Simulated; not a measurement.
# CH2BFN (charge -1): molecular dynamics

The plan is to follow the molecule's vibrations and see whether its bonds hold. The start is relaxed first. Runs: 100 steps of 4 fs under a Langevin thermostat at 1000 K; 100 steps of 3 fs at constant energy, with velocities drawn for 500 K; 100 steps of 0.25 fs at constant energy, with velocities drawn for 1000 K. SMILES of the start: [CH-]=NBF.

All numbers below are computed with an electronic-structure code (RKS LDA/def2-SVP).

### Step 1. The starting structure

Bond lengths: C1–N2 1.269 Å, N2–B3 1.327 Å, B3–F4 1.417 Å, C1–H5 1.163 Å, B3–H6 1.200 Å. Angles: C1–N2–B3 174.3°, N2–C1–H5 109.1°, N2–B3–F4 121.5°, N2–B3–H6 125.1°, F4–B3–H6 113.4°.

As a file:

```xyz
6

C     0.2631    1.2223   -1.1294
N     0.1411    0.2938   -0.2725
B     0.1161   -0.6237    0.6862
F     0.2443   -2.0046    0.3940
H    -0.7887    1.5046   -1.5384
H     0.0242   -0.3924    1.8600
```

### Step 2. Preparing the start

input.yaml

```yaml
crystal:
  periodic: [false, false, false]
  atoms:
    - { symbol: C, position_ang: [0.26314, 1.22228, -1.12939] }
    - { symbol: "N", position_ang: [0.14105, 0.29378, -0.27249] }
    - { symbol: B, position_ang: [0.11608, -0.62374, 0.68624] }
    - { symbol: F, position_ang: [0.24429, -2.00459, 0.39402] }
    - { symbol: H, position_ang: [-0.78873, 1.50462, -1.53837] }
    - { symbol: H, position_ang: [0.02417, -0.39236, 1.85999] }
total_charge: -1
basis:
  gaussian: { orbitals: def2-SVP }
hamiltonian:
  xc: lda
relax:
  f_tol: 0.02
  max_steps: 40
output:
  orbitals: {}
```

The run is started by

```
dft run input.yaml --threads 1 --pin off --max-ram 2048MiB --backend cpu --events-out ev --progress --plain --runs-dir out
```

Output, shortened:

```text
Warning: RAYON_NUM_THREADS=1 ignored (pool sized by the plan → 1); use --threads N
[...]
Functional definition: SPW92
[...]
748 factors; their error is unknown
[...]
mean field -5901.94330215 eV, -216.8924158731 hartree, gradient 2.4e-5 eV, S^2 0.000000; 0 other end points of the search recorded, 0 dependent functions left out
[...]
reference -5901.94333181 eV, -216.8924169630 hartree; 15, 15 occupied and 51, 51 virtual orbitals, 748 factors
relax step   1: F+E_penalty+E_count = -5901.94330215 eV  Δ(F+E_penalty+E_count) = +0.000e0 eV  max|allowed force component| = 2.195e0 eV/Å  Δτ_max = 0.0000 Å  (27 SCF iters, accepted)
[...]
relax step   7: F+E_penalty+E_count = -5902.00257826 eV  Δ(F+E_penalty+E_count) = -3.045e-4 eV  max|allowed force component| = 4.483e-2 eV/Å  Δτ_max = 0.0025 Å  (22 SCF iters, accepted)
[...]
relax step   8: F+E_penalty+E_count = -5902.00268255 eV  Δ(F+E_penalty+E_count) = -1.043e-4 eV  max|allowed force component| = 1.167e-2 eV/Å  Δτ_max = 0.0016 Å  (23 SCF iters, accepted)
748 factors; their error is unknown
mean field -5902.00268255 eV, -216.8945980627 hartree, gradient 1.4e-5 eV, S^2 0.000000; 1 other end points of the search recorded, 0 dependent functions left out
[...]
reference -5902.00271237 eV, -216.8945991583 hartree; 15, 15 occupied and 51, 51 virtual orbitals, 748 factors
Total energy: -5902.00271237 eV, -216.8945991583 hartree
Atom 0 at     0.261785     1.224164    -1.135333 Å, force    -0.002784    -0.007832     0.011298 eV/Å
Atom 1 at     0.130106     0.312165    -0.267193 Å, force     0.002191     0.011673    -0.009158 eV/Å
Atom 2 at     0.125172    -0.652316     0.691132 Å, force     0.000376    -0.006547     0.002447 eV/Å
Atom 3 at     0.243091    -1.994173     0.372448 Å, force    -0.000014    -0.002893     0.001899 eV/Å
Atom 4 at    -0.783558     1.499646    -1.557295 Å, force    -0.000296     0.002069    -0.002367 eV/Å
Atom 5 at     0.023404    -0.389496     1.896241 Å, force     0.000527     0.003530    -0.004118 eV/Å
Dipole moment:    -0.217459    -0.487356     0.185413 e Å
```

It took 11 s on 1 thread of an Arm CPU, shared host; peak memory 0.14 GiB.

Relaxation path:

| step | energy from step 1 (eV) | largest force component (eV/Å) |
| --- | --- | --- |
| 1 | 0.0000 | 2.1949 |
| 2 | -0.0357 | 1.1077 |
| 3 | -0.0483 | 0.7944 |
| 4 | -0.0550 | 0.3710 |
| 5 | -0.0558 | 0.1706 |
| 6 | -0.0590 | 0.0945 |
| 7 | -0.0593 | 0.0448 |
| 8 | -0.0594 | 0.0117 |

Step 1 is the start.

After: Bond lengths: C1–N2 1.266 Å, N2–B3 1.360 Å, B3–F4 1.384 Å, C1–H5 1.160 Å, B3–H6 1.238 Å. Angles: C1–N2–B3 174.1°, N2–C1–H5 109.1°, N2–B3–F4 121.7°, N2–B3–H6 122.4°, F4–B3–H6 115.9°.

### Step 3. Run 1

100 steps of 4 fs under a Langevin thermostat at 1000 K, from the relaxed start.

input.yaml

```yaml
crystal:
  periodic: [false, false, false]
  atoms:
    - { symbol: C, position_ang: [0.261785, 1.224164, -1.135333] }
    - { symbol: "N", position_ang: [0.130106, 0.312165, -0.267193] }
    - { symbol: B, position_ang: [0.125172, -0.652316, 0.691132] }
    - { symbol: F, position_ang: [0.243091, -1.994173, 0.372448] }
    - { symbol: H, position_ang: [-0.783558, 1.499646, -1.557295] }
    - { symbol: H, position_ang: [0.023404, -0.389496, 1.896241] }
total_charge: -1
basis:
  gaussian: { orbitals: def2-SVP }
hamiltonian:
  xc: lda
md:
  timestep: 4.0
  n_steps: 100
  ensemble: nvt_langevin
  temperature: 1000.0
  initial_velocities: maxwell_boltzmann
  seed: 67229
  friction: 0.005
```

The run is started by

```
dft run input.yaml --threads 1 --pin off --max-ram 2048MiB --backend cpu --events-out ev --progress --plain --runs-dir out
```

Output, shortened:

```text
Warning: RAYON_NUM_THREADS=1 ignored (pool sized by the plan → 1); use --threads N
[...]
[... 1 set-up line as earlier in the session ...]
[...]
748 factors; their error is unknown
[...]
mean field -5902.00268338 eV, -216.8945980931 hartree, gradient 7.0e-5 eV, S^2 0.000000; 0 other end points of the search recorded, 0 dependent functions left out
[...]
reference -5902.00271318 eV, -216.8945991884 hartree; 15, 15 occupied and 51, 51 virtual orbitals, 748 factors
md step     0: t =     0.00 fs  T =   833.3 K  F+E_penalty+E_count = -5902.00268338 eV  E_kin = 0.646300 eV  (26 SCF iters)
[...]
md step    11: t =    44.00 fs  T = 10501053.2 K  F+E_penalty+E_count = -5887.21673390 eV  E_kin = 8144.196781 eV  (380 SCF iters)
[...]
WARN: mean field -5869.12180408 eV, -215.6862480663 hartree, gradient 8.3e-6 eV, S^2 0.000000; 0 other end points of the search recorded, 0 dependent functions left out; starts or descents were cut at the limit of passes or no minimum was shown, so a lower state may exist
[...]
WARN: mean field -5869.15253844 eV, -215.6873775330 hartree, gradient 6.5e-6 eV, S^2 0.000000; 0 other end points of the search recorded, 0 dependent functions left out; starts or descents were cut at the limit of passes or no minimum was shown, so a lower state may exist
[...]
md step    22: t =    88.00 fs  T = 7063365.5 K  F+E_penalty+E_count = -5869.34510745 eV  E_kin = 5478.063689 eV  (393 SCF iters)
[...]
md step    33: t =   132.00 fs  T = 4525618.0 K  F+E_penalty+E_count = -5869.41373808 eV  E_kin = 3509.888239 eV  (254 SCF iters)
[...]
md step    44: t =   176.00 fs  T = 2895984.8 K  F+E_penalty+E_count = -5869.43680701 eV  E_kin = 2246.009921 eV  (221 SCF iters)
md step    45: t =   180.00 fs  T = 2783088.4 K  F+E_penalty+E_count = -5869.43815939 eV  E_kin = 2158.452050 eV  (225 SCF iters)
md step    46: t =   184.00 fs  T = 2677034.9 K  F+E_penalty+E_count = -5869.43943928 eV  E_kin = 2076.201169 eV  (222 SCF iters)
```

### Step 4. The output, continued: dynamics from the start

Output, continued, shortened:

```text
md step    47: t =   188.00 fs  T = 2571227.2 K  F+E_penalty+E_count = -5869.44064660 eV  E_kin = 1994.140960 eV  (215 SCF iters)
[...]
md step    60: t =   240.00 fs  T = 1530034.1 K  F+E_penalty+E_count = -5869.45132812 eV  E_kin = 1186.633252 eV  (216 SCF iters)
[...]
md step    73: t =   292.00 fs  T = 919582.7 K  F+E_penalty+E_count = -5869.45727793 eV  E_kin = 713.191560 eV  (222 SCF iters)
[...]
md step    86: t =   344.00 fs  T = 539146.7 K  F+E_penalty+E_count = -5869.46108300 eV  E_kin = 418.140632 eV  (218 SCF iters)
[...]
md step    99: t =   396.00 fs  T = 321147.8 K  F+E_penalty+E_count = -5869.46340907 eV  E_kin = 249.069413 eV  (219 SCF iters)
[...]
md step   100: t =   400.00 fs  T = 308108.3 K  F+E_penalty+E_count = -5869.46355005 eV  E_kin = 238.956465 eV  (3195 SCF iters)
Total energy: -5869.46362100 eV, -215.6988096064 hartree
Atom 0 at    -3.994059    38.246183   -31.360467 Å, force     0.000053     0.000086    -0.000023 eV/Å
Atom 1 at    27.389332    -4.925419    79.641549 Å, force     0.000037    -0.000010     0.000098 eV/Å
Atom 2 at  -108.772734   -65.749969  -141.472045 Å, force     0.000009     0.000006     0.000011 eV/Å
Atom 3 at   -10.864454   -24.453859   -36.684209 Å, force    -0.000021    -0.000215    -0.000100 eV/Å
Atom 4 at   -43.528811    81.364492   -16.501620 Å, force    -0.000079     0.000133     0.000013 eV/Å
Atom 5 at  1225.907618   730.297058  1516.696292 Å, force     0.000000     0.000000     0.000000 eV/Å
Dipole moment:  -201.548958  -130.812623  -255.778856 e Å
```

Run time: 5.6 min. Hardware: 1 thread of an Arm CPU, shared host; peak memory 0.23 GiB.

### Step 5. Frames and traces

One step in 8; energies are changes from step 0:

| time (fs) | T (K) | potential energy change (meV/atom) |
| --- | --- | --- |
| 0.0 | 833 | 0.0 |
| 32.0 | 3689 | 138.0 |
| 64.0 | 8990261 | 5475.0 |
| 96.0 | 6516305 | 5439.4 |
| 128.0 | 4711394 | 5432.0 |
| 160.0 | 3416464 | 5428.7 |
| 192.0 | 2470665 | 5426.8 |
| 224.0 | 1791742 | 5425.7 |
| 256.0 | 1314784 | 5424.9 |
| 288.0 | 957323 | 5424.3 |
| 320.0 | 693491 | 5423.9 |
| 352.0 | 493757 | 5423.5 |
| 384.0 | 362740 | 5423.3 |
| 400.0 | 308108 | 5423.2 |

time (fs), T (K) and a bar:
```
      0.0        833 
     16.0        650 
     36.0    2757494 ########
     52.0    9848265 ##############################
     68.0    8646529 ##########################
     88.0    7063365 ######################
    104.0    5999836 ##################
    120.0    5108346 ################
    140.0    4195306 #############
    156.0    3567487 ###########
    172.0    3022522 #########
    192.0    2470665 ########
    208.0    2109669 ######
    228.0    1722348 #####
    244.0    1472914 ####
    260.0    1261484 ####
    280.0    1033181 ###
    296.0     884498 ###
    312.0     753190 ##
    332.0     611585 ##
    348.0     517657 ##
    364.0     440253 #
    384.0     362740 #
    400.0     308108 #
```

Bonds that form or break, judged by distance (formed within 1.15 times the sum of covalent radii and held on average over 12 fs, broken when stretched by half; pairs already stretched at the start don't count as bonds):

| time (fs) | bond | event |
| --- | --- | --- |
| 8.0 | B3–H6 | breaks |
| 40.0 | N2–B3 | breaks |
| 40.0 | B3–F4 | breaks |
| 48.0 | C1–H5 | breaks |
| 52.0 | C1–N2 | breaks |

On run 1: The temperature runs away to 10916284 K: the integration has become unstable, and nothing after that is physical.

### Step 6. Run 2

100 steps of 3 fs at constant energy, with velocities drawn for 500 K, from the relaxed start.

input.yaml, as its differences from that of step 3:

```diff
@@ -15,8 +15,7 @@
 md:
-  timestep: 4.0
+  timestep: 3.0
   n_steps: 100
-  ensemble: nvt_langevin
-  temperature: 1000.0
+  ensemble: nve
+  temperature: 500.0
   initial_velocities: maxwell_boltzmann
-  seed: 67229
-  friction: 0.005
+  seed: 614662
```

The run is started by

```
dft run input.yaml --threads 1 --pin off --max-ram 2048MiB --backend cpu --events-out ev --progress --plain --runs-dir out
```

Output, shortened:

```text
Warning: RAYON_NUM_THREADS=1 ignored (pool sized by the plan → 1); use --threads N
[...]
[... 1 set-up line as earlier in the session ...]
[...]
748 factors; their error is unknown
[...]
mean field -5902.00268338 eV, -216.8945980931 hartree, gradient 7.0e-5 eV, S^2 0.000000; 0 other end points of the search recorded, 0 dependent functions left out
[...]
reference -5902.00271318 eV, -216.8945991884 hartree; 15, 15 occupied and 51, 51 virtual orbitals, 748 factors
md step     0: t =     0.00 fs  T =   500.0 K  F+E_penalty+E_count = -5902.00268338 eV  E_kin = 0.258520 eV  conserved = -5901.74416338 eV  (26 SCF iters)
[...]
md step    12: t =    36.00 fs  T =   302.2 K  F+E_penalty+E_count = -5901.80607698 eV  E_kin = 0.156271 eV  conserved = -5901.64980584 eV  (30 SCF iters)
[...]
md step    24: t =    72.00 fs  T =   222.0 K  F+E_penalty+E_count = -5901.84115687 eV  E_kin = 0.114774 eV  conserved = -5901.72638314 eV  (30 SCF iters)
[...]
md step    36: t =   108.00 fs  T =   269.4 K  F+E_penalty+E_count = -5901.82988411 eV  E_kin = 0.139299 eV  conserved = -5901.69058525 eV  (28 SCF iters)
[...]
md step    48: t =   144.00 fs  T =   119.1 K  F+E_penalty+E_count = -5901.74690916 eV  E_kin = 0.061589 eV  conserved = -5901.68532046 eV  (30 SCF iters)
md step    49: t =   147.00 fs  T =   314.1 K  F+E_penalty+E_count = -5901.90657640 eV  E_kin = 0.162420 eV  conserved = -5901.74415685 eV  (30 SCF iters)
```

### Step 7. More of the same log: dynamics from the start

The log, continued, shortened:

```text
md step    50: t =   150.00 fs  T =   307.3 K  F+E_penalty+E_count = -5901.85504683 eV  E_kin = 0.158906 eV  conserved = -5901.69614073 eV  (29 SCF iters)
[...]
md step    62: t =   186.00 fs  T =   273.0 K  F+E_penalty+E_count = -5901.79136219 eV  E_kin = 0.141156 eV  conserved = -5901.65020583 eV  (30 SCF iters)
[...]
md step    74: t =   222.00 fs  T =   317.7 K  F+E_penalty+E_count = -5901.86648875 eV  E_kin = 0.164241 eV  conserved = -5901.70224727 eV  (29 SCF iters)
[...]
md step    86: t =   258.00 fs  T =   265.8 K  F+E_penalty+E_count = -5901.81459227 eV  E_kin = 0.137443 eV  conserved = -5901.67714961 eV  (30 SCF iters)
[...]
md step    98: t =   294.00 fs  T =   270.3 K  F+E_penalty+E_count = -5901.82665896 eV  E_kin = 0.139767 eV  conserved = -5901.68689236 eV  (30 SCF iters)
[...]
md step    99: t =   297.00 fs  T =   464.0 K  F+E_penalty+E_count = -5901.94480439 eV  E_kin = 0.239918 eV  conserved = -5901.70488660 eV  (30 SCF iters)
[...]
md step   100: t =   300.00 fs  T =   257.6 K  F+E_penalty+E_count = -5901.80390442 eV  E_kin = 0.133185 eV  conserved = -5901.67071961 eV  (27 SCF iters)
Total energy: -5901.80393439 eV, -216.8872942026 hartree
Atom 0 at     0.282425     1.256372    -1.139809 Å, force    -0.709441    -2.455477     1.708457 eV/Å
Atom 1 at     0.091831     0.280701    -0.262902 Å, force     0.556359     2.603370    -2.191939 eV/Å
Atom 2 at     0.144960    -0.664196     0.714010 Å, force    -0.096756     0.296231    -1.607439 eV/Å
Atom 3 at     0.240126    -1.987645     0.367537 Å, force     0.128395    -0.441989     0.284968 eV/Å
Atom 4 at    -0.749190     1.482739    -1.658829 Å, force     0.245765     0.005398     0.376460 eV/Å
Atom 5 at     0.118639    -0.314801     1.838688 Å, force    -0.124322    -0.007532     1.429493 eV/Å
Dipole moment:    -0.207481    -0.539404     0.239498 e Å
```

It took 85 s on 1 thread of an Arm CPU, shared host; peak memory 0.23 GiB.

### Step 8. What the atoms did

The trajectory, every 4 steps (energies from step 0):

| time (fs) | T (K) | potential energy change (meV/atom) | total energy change (meV/atom) |
| --- | --- | --- | --- |
| 0.0 | 500 | 0.0 | 0.00 |
| 12.0 | 284 | 22.3 | 3.70 |
| 24.0 | 253 | 30.9 | 9.58 |
| 36.0 | 302 | 32.8 | 15.73 |
| 48.0 | 222 | 41.3 | 17.40 |
| 60.0 | 213 | 35.0 | 10.24 |
| 72.0 | 222 | 26.9 | 2.96 |
| 84.0 | 291 | 19.9 | 1.85 |
| 96.0 | 362 | 13.4 | 1.49 |
| 108.0 | 269 | 28.8 | 8.93 |
| 120.0 | 294 | 27.3 | 9.52 |
| 132.0 | 372 | 18.0 | 6.92 |
| 144.0 | 119 | 42.6 | 9.81 |
| 156.0 | 180 | 39.9 | 12.34 |
| 168.0 | 161 | 46.6 | 17.35 |
| 180.0 | 105 | 51.9 | 17.89 |
| 192.0 | 194 | 35.6 | 9.25 |
| 204.0 | 146 | 39.8 | 9.31 |
| 216.0 | 260 | 31.9 | 11.15 |
| 228.0 | 312 | 26.8 | 10.66 |
| 240.0 | 238 | 36.2 | 13.67 |
| 252.0 | 290 | 26.1 | 8.04 |
| 264.0 | 279 | 24.0 | 4.93 |
| 276.0 | 162 | 37.5 | 8.36 |
| 288.0 | 310 | 25.1 | 8.72 |
| 300.0 | 258 | 33.1 | 12.24 |

time (fs), T (K) and a bar:
```
      0.0        500 ##############################
     12.0        284 #############
     27.0        309 ###############
     39.0        242 ##########
     51.0        397 ######################
     66.0        221 ########
     78.0        251 ##########
     90.0        270 ############
    105.0        180 #####
    117.0        135 #
    129.0        179 #####
    144.0        119 
    156.0        180 #####
    171.0        302 ##############
    183.0        423 ########################
    195.0        266 ############
    210.0        347 ##################
    222.0        318 ################
    234.0        410 #######################
    249.0        214 #######
    261.0        302 ##############
    273.0        255 ###########
    288.0        310 ###############
    300.0        258 ###########
```

### Step 9. Frames from the trajectory

Extended XYZ, with forces in eV/Å:

```xyz
6
time_fs=36.0 T=302 dE=0.1966
C     0.277    1.282   -1.099   -0.857   -0.887   -0.039
N     0.097    0.285   -0.315    0.475    0.479   -0.040
B     0.151   -0.652    0.689   -0.091   -0.596   -3.069
F     0.239   -2.017    0.397    0.087    0.502    0.233
H    -0.778    1.526   -1.614    0.564    0.056    0.392
H     0.106   -0.300    1.769   -0.178    0.446    2.523
6
time_fs=75.0 T=153 dE=0.2071
C     0.228    1.246   -1.155    1.304   -1.721    1.821
N     0.183    0.318   -0.243   -0.559    2.047   -2.543
B     0.100   -0.637    0.698    0.570   -1.587   -1.070
F     0.236   -2.024    0.369   -0.164    1.280    0.481
H    -0.784    1.444   -1.579   -0.971    0.068   -0.124
H     0.082   -0.280    1.821   -0.180   -0.088    1.436
6
time_fs=114.0 T=413 dE=0.0871
C     0.279    1.167   -1.147    0.682    0.185   -0.073
N     0.096    0.318   -0.238    0.153    0.093    0.213
B     0.121   -0.623    0.725    0.417   -1.157    0.534
F     0.246   -1.979    0.334   -0.211    0.666    0.469
H    -0.714    1.498   -1.543   -0.844    0.340   -0.418
H     0.211   -0.385    1.974   -0.197   -0.127   -0.726
6
time_fs=150.0 T=307 dE=0.1476
C     0.247    1.231   -1.142    0.771    0.093    0.064
N     0.138    0.329   -0.272    0.206   -1.392    1.258
B     0.164   -0.660    0.709   -0.123    0.520   -2.885
F     0.228   -2.003    0.373    0.162    0.014   -0.067
H    -0.777    1.460   -1.538   -0.815    0.293   -0.424
H    -0.050   -0.421    1.815   -0.200    0.471    2.053
6
time_fs=186.0 T=273 dE=0.2113
C     0.240    1.257   -1.113    0.878    1.151   -0.758
N     0.157    0.307   -0.319   -0.199   -2.095    1.973
B     0.133   -0.668    0.668    0.210    0.651   -2.769
F     0.235   -2.005    0.408    0.048   -0.692   -0.506
H    -0.792    1.599   -1.411   -0.733    0.164   -0.420
H    -0.021   -0.439    1.772   -0.203    0.821    2.479
6
time_fs=225.0 T=204 dE=0.2563
C     0.284    1.214   -1.145   -0.075    0.330    0.029
N     0.097    0.313   -0.284    0.339   -1.680    1.812
B     0.121   -0.687    0.710    0.069    2.404   -3.207
F     0.249   -1.970    0.377   -0.043   -1.985   -0.599
H    -0.756    1.610   -1.427   -0.251    0.205   -0.466
H     0.128   -0.471    1.828   -0.039    0.726    2.432
6
time_fs=264.0 T=279 dE=0.1440
C     0.235    1.183   -1.156    0.116    0.044   -0.013
N     0.172    0.339   -0.209   -0.454    1.673   -2.013
B     0.125   -0.613    0.698    0.021   -3.007    0.987
F     0.235   -1.997    0.345    0.056    1.068    0.060
H    -0.818    1.359   -1.659    0.311   -0.185    0.459
H    -0.050   -0.499    1.891   -0.050    0.406    0.521
6
time_fs=300.0 T=258 dE=0.1988
C     0.282    1.256   -1.140   -0.709   -2.455    1.708
N     0.092    0.281   -0.263    0.556    2.603   -2.192
B     0.145   -0.664    0.714   -0.097    0.296   -1.607
F     0.240   -1.988    0.367    0.128   -0.442    0.285
H    -0.749    1.483   -1.659    0.246    0.005    0.377
H     0.119   -0.315    1.839   -0.124   -0.007    1.429
```

On run 2: The temperature starts at 500 K and averages 267 K in the second half, where it ranges from 105 to 464 K. About half is expected from a start at a minimum: kinetic energy passes into potential energy until both shares match. The total energy strays from its start by at most 23.24 meV/atom, 104 % of the mean kinetic energy, which is poor: the step of 3 fs is too long for the fastest motion. The bonding pattern survives the run.

### Step 10. Run 3

100 steps of 0.25 fs at constant energy, with velocities drawn for 1000 K, starting from the last frame of an earlier run, with new velocities.

input.yaml

```yaml
crystal:
  periodic: [false, false, false]
  atoms:
    - { symbol: C, position_ang: [0.282425, 1.256372, -1.139809] }
    - { symbol: "N", position_ang: [0.091831, 0.280701, -0.262902] }
    - { symbol: B, position_ang: [0.14496, -0.664196, 0.71401] }
    - { symbol: F, position_ang: [0.240126, -1.987645, 0.367537] }
    - { symbol: H, position_ang: [-0.74919, 1.482739, -1.658829] }
    - { symbol: H, position_ang: [0.118639, -0.314801, 1.838688] }
total_charge: -1
basis:
  gaussian: { orbitals: def2-SVP }
hamiltonian:
  xc: lda
md:
  timestep: 0.25
  n_steps: 100
  ensemble: nve
  temperature: 1000.0
  initial_velocities: maxwell_boltzmann
  seed: 552041
```

The run is started by

```
dft run input.yaml --threads 1 --pin off --max-ram 2048MiB --backend cpu --events-out ev --progress --plain --runs-dir out
```

Output, shortened:

```text
Warning: RAYON_NUM_THREADS=1 ignored (pool sized by the plan → 1); use --threads N
[...]
[... 1 set-up line as earlier in the session ...]
[...]
748 factors; their error is unknown
[...]
mean field -5901.80390321 eV, -216.8872930567 hartree, gradient 5.6e-5 eV, S^2 0.000000; 0 other end points of the search recorded, 0 dependent functions left out
[...]
reference -5901.80393319 eV, -216.8872941584 hartree; 15, 15 occupied and 51, 51 virtual orbitals, 748 factors
md step     0: t =     0.00 fs  T =  1000.0 K  F+E_penalty+E_count = -5901.80390321 eV  E_kin = 0.517040 eV  conserved = -5901.28686322 eV  (26 SCF iters)
[...]
md step    12: t =     3.00 fs  T =   891.9 K  F+E_penalty+E_count = -5901.74794712 eV  E_kin = 0.461134 eV  conserved = -5901.28681352 eV  (31 SCF iters)
[...]
md step    24: t =     6.00 fs  T =   733.9 K  F+E_penalty+E_count = -5901.66615268 eV  E_kin = 0.379430 eV  conserved = -5901.28672221 eV  (31 SCF iters)
[...]
md step    36: t =     9.00 fs  T =   807.4 K  F+E_penalty+E_count = -5901.70438569 eV  E_kin = 0.417456 eV  conserved = -5901.28693008 eV  (31 SCF iters)
[...]
md step    48: t =    12.00 fs  T =   635.6 K  F+E_penalty+E_count = -5901.61522643 eV  E_kin = 0.328622 eV  conserved = -5901.28660491 eV  (33 SCF iters)
md step    49: t =    12.25 fs  T =   639.5 K  F+E_penalty+E_count = -5901.61725195 eV  E_kin = 0.330662 eV  conserved = -5901.28658985 eV  (32 SCF iters)
```

(Continued in part 2 of 2.)
